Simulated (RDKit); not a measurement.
# One shape, several levels: C2H3BrClF (SMILES FCC(Cl)Br)

Aim: a comparison of 3 runs (MMFF94, UFF, extended Hückel) of C2H3BrClF. 

The calculation is run with RDKit 2026.09.1.

2 further runs of the same task are left out: 2 set aside as unsound or not needed.

## (1) The structure to begin with

C2H3BrClF has 8 atoms, charge 0, and is taken as a singlet. As SMILES, `FCC(Cl)Br`. The shape is that of a GFN2-xTB optimisation. This is one conformer, not always the lowest.

Bond lengths: F1–C2 1.365 Å, C2–C3 1.519 Å, C3–Cl4 1.780 Å, C3–Br5 1.948 Å, C2–H6 1.096 Å, C2–H7 1.095 Å, C3–H8 1.091 Å. Some angles: F1–C2–C3 109.8°, C2–C3–Cl4 111.3°, C2–C3–Br5 108.1°, Cl4–C3–Br5 110.9°, F1–C2–H6 107.2°, F1–C2–H7 107.7°, C3–C2–H6 110.4°, C3–C2–H7 111.3°, C2–C3–H8 111.6°, Cl4–C3–H8 108.0°.

## (2) A single-point energy at MMFF94 (run 1)

File mol.sdf:

```

     RDKit          3D

  8  7  0  0  0  0  0  0  0  0999 V2000
   -0.7806   -0.3640    1.6193 F   0  0  0  0  0  0  0  0  0  0  0  0
    0.1617    0.1580    0.7812 C   0  0  0  0  0  0  0  0  0  0  0  0
   -0.2410   -0.0901   -0.6624 C   0  0  2  0  0  0  0  0  0  0  0  0
   -0.1580   -1.8213   -1.0683 Cl  0  0  0  0  0  0  0  0  0  0  0  0
    0.9419    0.9500   -1.8077 Br  0  0  0  0  0  0  0  0  0  0  0  0
    0.2151    1.2342    0.9832 H   0  0  0  0  0  0  0  0  0  0  0  0
    1.1179   -0.3212    1.0158 H   0  0  0  0  0  0  0  0  0  0  0  0
   -1.2571    0.2546   -0.8609 H   0  0  0  0  0  0  0  0  0  0  0  0
  2  1  1  0
  3  2  1  0
  4  3  1  0
  5  3  1  0
  6  2  1  0
  7  2  1  0
  3  8  1  1
M  END
$$$$
```

File job.py:

```python
import json
import numpy as np
from rdkit import Chem
from rdkit.Chem import AllChem

m = Chem.MolFromMolFile("mol.sdf", removeHs=False)
symbols = [a.GetSymbol() for a in m.GetAtoms()]
start = m.GetConformer().GetPositions().copy()

props = AllChem.MMFFGetMoleculeProperties(m, mmffVariant="MMFF94")
ff = AllChem.MMFFGetMoleculeForceField(m, props)
e = ff.CalcEnergy()
g = np.array(ff.CalcGrad()).reshape(-1, 3)
print(f"MMFF94 energy {e:.5f} kcal/mol, gradient norm {np.linalg.norm(g):.4f} kcal/mol/angstrom")
print("atom  type  charge   gradient")
for i, a in enumerate(symbols):
    print(f"{a:<2}{i + 1:<3} {props.GetMMFFAtomType(i):4d} {props.GetMMFFPartialCharge(i):8.4f}  " + " ".join(f"{c:9.4f}" for c in g[i]))
names = ["Bond", "Angle", "StretchBend", "Oop", "Torsion", "VdW", "Ele"]
terms = []
for name in names:
    for other in names:
        getattr(props, f"SetMMFF{other}Term")(other == name)
    terms.append(AllChem.MMFFGetMoleculeForceField(m, props).CalcEnergy())
    print(f"{name:<12} {terms[-1]:11.5f} kcal/mol")
json.dump(dict(symbols=symbols, start=start.tolist(), energy=e, gradient=g.tolist(), charges_other=[props.GetMMFFPartialCharge(i) for i in range(len(symbols))], atom_types=[str(props.GetMMFFAtomType(i)) for i in range(len(symbols))], energy_term_names=names, energy_terms=terms), open("results.json", "w"))
```

On the command line:

```
$ python job.py
```

Standard output:

```text
MMFF94 energy 14.68930 kcal/mol, gradient norm 12.2978 kcal/mol/angstrom
atom  type  charge   gradient
F 1     11  -0.3400    -0.6529   -1.5735    1.6819
C 2      1   0.3400     4.8089    3.5589    0.9688
C 3      1   0.5200    -0.1475    0.1121   -3.3148
Cl4     12  -0.2900    -1.9073   -4.0058    2.1861
Br5     13  -0.2300    -0.3976    3.5111    4.3926
H 6      5   0.0000    -2.1748    2.1037   -3.3062
H 7      5   0.0000    -1.0508   -3.6551   -2.0905
H 8      5   0.0000     1.5220   -0.0513   -0.5179
Bond             0.06428 kcal/mol
Angle            0.41863 kcal/mol
StretchBend      0.07831 kcal/mol
Oop              0.00000 kcal/mol
Torsion         -0.32371 kcal/mol
VdW              1.96007 kcal/mol
Ele             12.49172 kcal/mol
```

It took 0.16 s on 1 thread of Arm Neoverse V2, shared host.

## (3) The energy at UFF (run 2)

File mol.xyz:

```xyz
8

F     -0.780580    -0.364040     1.619290
C      0.161680     0.157980     0.781170
C     -0.240960    -0.090150    -0.662440
Cl    -0.157960    -1.821300    -1.068330
Br     0.941930     0.949970    -1.807720
H      0.215120     1.234200     0.983150
H      1.117870    -0.321240     1.015750
H     -1.257100     0.254590    -0.860870
```

File ff.py:

```python
import json
import numpy as np
from rdkit import Chem
from rdkit.Chem import AllChem
from rdkit.Chem import rdDetermineBonds

molecule = Chem.MolFromXYZFile("mol.xyz")
rdDetermineBonds.DetermineBonds(molecule, charge=0)
print("perceived SMILES:", Chem.MolToSmiles(Chem.RemoveHs(molecule)))
symbols = [a.GetSymbol() for a in molecule.GetAtoms()]
start = molecule.GetConformer().GetPositions().copy()

ff = AllChem.UFFGetMoleculeForceField(molecule)
e = ff.CalcEnergy()
g = np.array(ff.CalcGrad()).reshape(-1, 3)
print(f"UFF energy {e:.5f} kcal/mol, gradient norm {np.linalg.norm(g):.4f} kcal/mol/angstrom")
json.dump(dict(symbols=symbols, start=start.tolist(), energy=e, gradient=g.tolist()), open("results.json", "w"))
```

On the command line:

```
$ python ff.py
```

Standard output:

```text
perceived SMILES: FC[C@H](Cl)Br
UFF energy 1.73085 kcal/mol, gradient norm 35.3182 kcal/mol/angstrom
```

Run time: 0.14 s. Hardware: 1 thread of Arm Neoverse V2, shared host.

## (4) Energy and one-electron properties at extended Hückel (run 3)

mol.xyz is that of step 3.

File ff.py:

```python
# eht eht with RDKit
import json
import numpy as np
from rdkit import Chem
from rdkit.Chem import AllChem
from rdkit.Chem import rdDetermineBonds
from rdkit.Chem import rdEHTTools

molecule = Chem.MolFromXYZFile("mol.xyz")
symbols = [a.GetSymbol() for a in molecule.GetAtoms()]
start = molecule.GetConformer().GetPositions().copy()

ok, res = rdEHTTools.RunMol(molecule, keepOverlapAndHamiltonianMatrices=True)
if not ok:
    raise RuntimeError("the extended Hueckel run failed")
eps = np.array(res.GetOrbitalEnergies())
nel = res.numElectrons
homo = (nel + 1) // 2 - 1
print(f"{res.numOrbitals} orbitals, {nel} valence electrons, sum of one-electron energies {res.totalEnergy:.4f} eV")
for i in range(max(0, homo - 5), min(len(eps), homo + 6)):
    print(f"{i + 1:4d} {eps[i]:10.4f} eV", "(HOMO)" if i == homo else "(LUMO)" if i == homo + 1 else "")
q = np.array(res.GetAtomicCharges())
print("Mulliken charges:", " ".join(f"{a}{i + 1}={c:+.3f}" for i, (a, c) in enumerate(zip(symbols, q))))
op = res.GetReducedOverlapPopulationMatrix()
pairs = [(k, i, op[i * (i + 1) // 2 + k]) for i in range(len(symbols)) for k in range(i) if abs(op[i * (i + 1) // 2 + k]) > 0.1]
print("reduced overlap populations above 0.1")
for k, i, p in pairs:
    print(f"  {symbols[k]}{k + 1}-{symbols[i]}{i + 1} {p:7.3f}")
json.dump(dict(symbols=symbols, start=start.tolist(), energy=res.totalEnergy * 23.060548, homo=eps[homo], lumo=eps[homo + 1] if homo + 1 < len(eps) else None, orbital_energies=eps.round(4).tolist(), charges_mulliken=q.tolist(), bond_orders=[[k + 1, i + 1, round(p, 4)] for k, i, p in pairs], nel=nel), open("results.json", "w"))
```

On the command line:

```
$ python ff.py
```

Standard output:

```text
23 orbitals, 32 valence electrons, sum of one-electron energies -605.2760 eV
  11   -14.8246 eV
  12   -14.3862 eV
  13   -13.3518 eV
  14   -13.0774 eV
  15   -12.4957 eV
  16   -12.4624 eV (HOMO)
  17    -0.6720 eV (LUMO)
  18     3.0557 eV
  19     4.0934 eV
  20     7.1689 eV
  21     8.4682 eV
Mulliken charges: F1=-0.598 C2=+0.589 C3=+0.390 Cl4=-0.203 Br5=-0.174 H6=-0.003 H7=+0.001 H8=-0.002
reduced overlap populations above 0.1
  F1-C2   0.466
  C2-C3   0.780
  C3-Cl4   0.652
  C3-Br5   0.603
  Cl4-Br5  -0.100
  C2-H6   0.794
  C2-H7   0.797
  C3-H8   0.806
```

It took 0.14 s on 1 thread of Arm Neoverse V2, shared host.

Atomic charges (e):

```tsv
atom	Mulliken
F1	-0.598
C2	+0.589
C3	+0.390
Cl4	-0.203
Br5	-0.174
H6	-0.003
H7	+0.001
H8	-0.002
```

## (5) Overview of the runs

```tsv
run	level	task	energy (Eh)	largest force (eV/Å)	wall time
1	MMFF94	energy	0.023409	0.263	0.16 s
2	UFF	energy	0.002758	0.845	0.14 s
3	extended Hückel	properties	-22.243482	–	0.14 s
```

## (6) Summary of results

| quantity | value |
| --- | --- |
| run 3: sum of orbital energies | -22.24348 Eh |
| run 3: HOMO energy | -12.46 eV |
| run 3: LUMO energy | -0.67 eV |
| run 3: HOMO–LUMO gap | 11.79 eV |

Force-field and semi-empirical energies have zeros of their own, so their totals don't compare. All runs together took 0.44 s, the longest 0.16 s.
